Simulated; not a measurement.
**TiRu2O6: what a guessed cell relaxes into**

Where does this trial cell of TiRu2O6 go when cell and atoms are let free?

Method: DFT PBE, scalar-relativistic, plane waves, PAW.

**1. Starting point**

Symmetry: C2, No. 5, monoclinic system. Conventional cell: a = 7.904 Å, b = 4.563 Å, c = 5.289 Å, α = 90.00°, β = 90.00°, γ = 90.00°. Around Ti (site symmetry 2) lie 4 O at 1.49 to 1.62 Å. Ru (site symmetry 1) is surrounded by 4 O at 1.49 to 1.62 Å. O (site symmetry 1) has 1 Ti at 1.49 Å and 1 Ru at 1.62 Å as nearest neighbours. O (site symmetry 1) has 2 Ru at 1.49 to 1.62 Å as nearest neighbours. Around O (site symmetry 1) lie 1 Ru at 1.49 Å and 1 Ti at 1.62 Å.

Structure file:

```cif
data_structure
_symmetry_space_group_name_H-M 'C2'
_symmetry_Int_Tables_number 5
_cell_length_a 7.9037
_cell_length_b 4.5632
_cell_length_c 5.2894
_cell_angle_alpha 90.000
_cell_angle_beta 90.000
_cell_angle_gamma 90.000
_cell_volume 190.77
loop_
_atom_site_label
_atom_site_type_symbol
_atom_site_symmetry_multiplicity
_atom_site_Wyckoff_symbol
_atom_site_fract_x
_atom_site_fract_y
_atom_site_fract_z
_atom_site_occupancy
Ti1 Ti 2 a 0.50000 0.04700 0.00000 1
Ru1 Ru 4 c 0.22650 0.22650 0.33333 1
O1 O 4 c 0.55250 0.85550 0.21500 1
O2 O 4 c 0.79600 0.90100 0.54833 1
O3 O 4 c 0.65150 0.24350 0.88167 1
```

The start is an ordering of an alloy on its end members' structure types: elements ordered on the sites of the TiO2 type, Ru/Ti on Ti (C2, No. 5).

**2. Probe: one point on a coarse mesh**

The input, input.yaml:

```yaml
crystal:
  lattice:
    - [3.95185498, -2.28160454, 0.0]
    - [3.95185498, 2.28160454, 0.0]
    - [0.0, 0.0, 5.28938973]
  atoms:
    - { symbol: Ti, position: [0.45300001, 0.54699999, 0.0], spin: 1.0 }
    - { symbol: Ru, position: [0.0, 0.45300001, 0.33333333], spin: 1.0 }
    - { symbol: Ru, position: [0.54699999, 0.0, 0.66666667], spin: 1.0 }
    - { symbol: O, position: [0.697, 0.40799999, 0.215] }
    - { symbol: O, position: [0.89500001, 0.697, 0.54833334] }
    - { symbol: O, position: [0.40799999, 0.89500001, 0.88166667] }
    - { symbol: O, position: [0.59200001, 0.303, 0.785] }
    - { symbol: O, position: [0.303, 0.10499999, 0.45166666] }
    - { symbol: O, position: [0.10499999, 0.59200001, 0.11833333] }
basis:
  ecutwfc: 420
kpoints:
  mp_grid: { grid: [6, 6, 4] }
hamiltonian:
  xc: pbe
scf:
  occupations: { method: gaussian, width: 0.1 }
  lower_state_search: "off"
output:
  forces: true
  stress: true
  eigenvalues: true
  populations: true
magnetization:
  spin_polarized: true
```

The run is started by

```
dft run input.yaml --threads 4 --pin off --max-ram 8192MiB --backend cpu --events-out ev --progress --plain --runs-dir out
```

Standard output, cut to the lines that bear on the results:

```text
[...]
SCF converged after 17 iterations
Magnetization: -0.0000 μB (40.0000 up, 40.0000 down)
Absolute magnetization: 0.0000 μB (∫|ρ↑−ρ↓|, with the PAW one-centre terms)
Spin contamination: 0.0000 ħ² per cell (⟨S²⟩ above its minimum at these occupations)
[...]
Free energy (F): -17630.333227 eV
[...]
E sigma→0 (E₀):  -17630.329093 eV
Entropy (-TS):   -0.008269 eV (-0.919 meV/atom)
Fermi energy:    14.612206 eV
[...]
--- Forces (eV/Å), atoms counted from 1 ---
  atom   1  Ti     0.00000000    10.52789531     0.00000000
  atom   2  Ru   -11.37470160    -8.17017369     0.38730738
  atom   3  Ru    11.37470160    -8.17017369    -0.38730738
[...]
  atom   8  O    -11.40385257     1.12215801   -14.49533419
[...]
--- Stress (GPa, compression-positive) ---
      186.884035       0.000000       0.982921
        0.000000     173.688851       0.000000
        0.982921       0.000000     255.161112
  P = ⅓ Tr σ = 205.2447 GPa (2052.447 kbar)
--- Band table (eV; the first three rows and the last of 94) ---
[...]
--- Löwdin populations: 9 sites ---
  site symbol       q [e]    m [muB]
     0     Ti     11.2261    -0.0000
     1     Ru     14.7399    -0.0000
     2     Ru     14.7399    -0.0000
     3      O      6.4806     0.0000
     4      O      6.4170     0.0000
     5      O      6.4417     0.0000
     6      O      6.4806     0.0000
     7      O      6.4170     0.0000
     8      O      6.4417     0.0000
  spilling = 0.007692 (of n_electrons = 80.000000)
```

It took 26 s on 4 threads of Arm Neoverse V1, shared host; peak memory 0.62 GiB.

By site:

```csv
atom,Löwdin electrons
Ti1,11.23
Ru2,14.74
Ru3,14.74
O4,6.48
O5,6.42
O6,6.44
O7,6.48
O8,6.42
O9,6.44
```

The Löwdin counts miss 0.62 of the 80 electrons, which the atomic orbitals do not span, so they are no charges.

The probe gives pressure 205.2 GPa, largest force 19.56 eV/Å, gap on this mesh none (metal). A cheap, loose relaxation comes first.

(Part 1 of 3 ends here.)
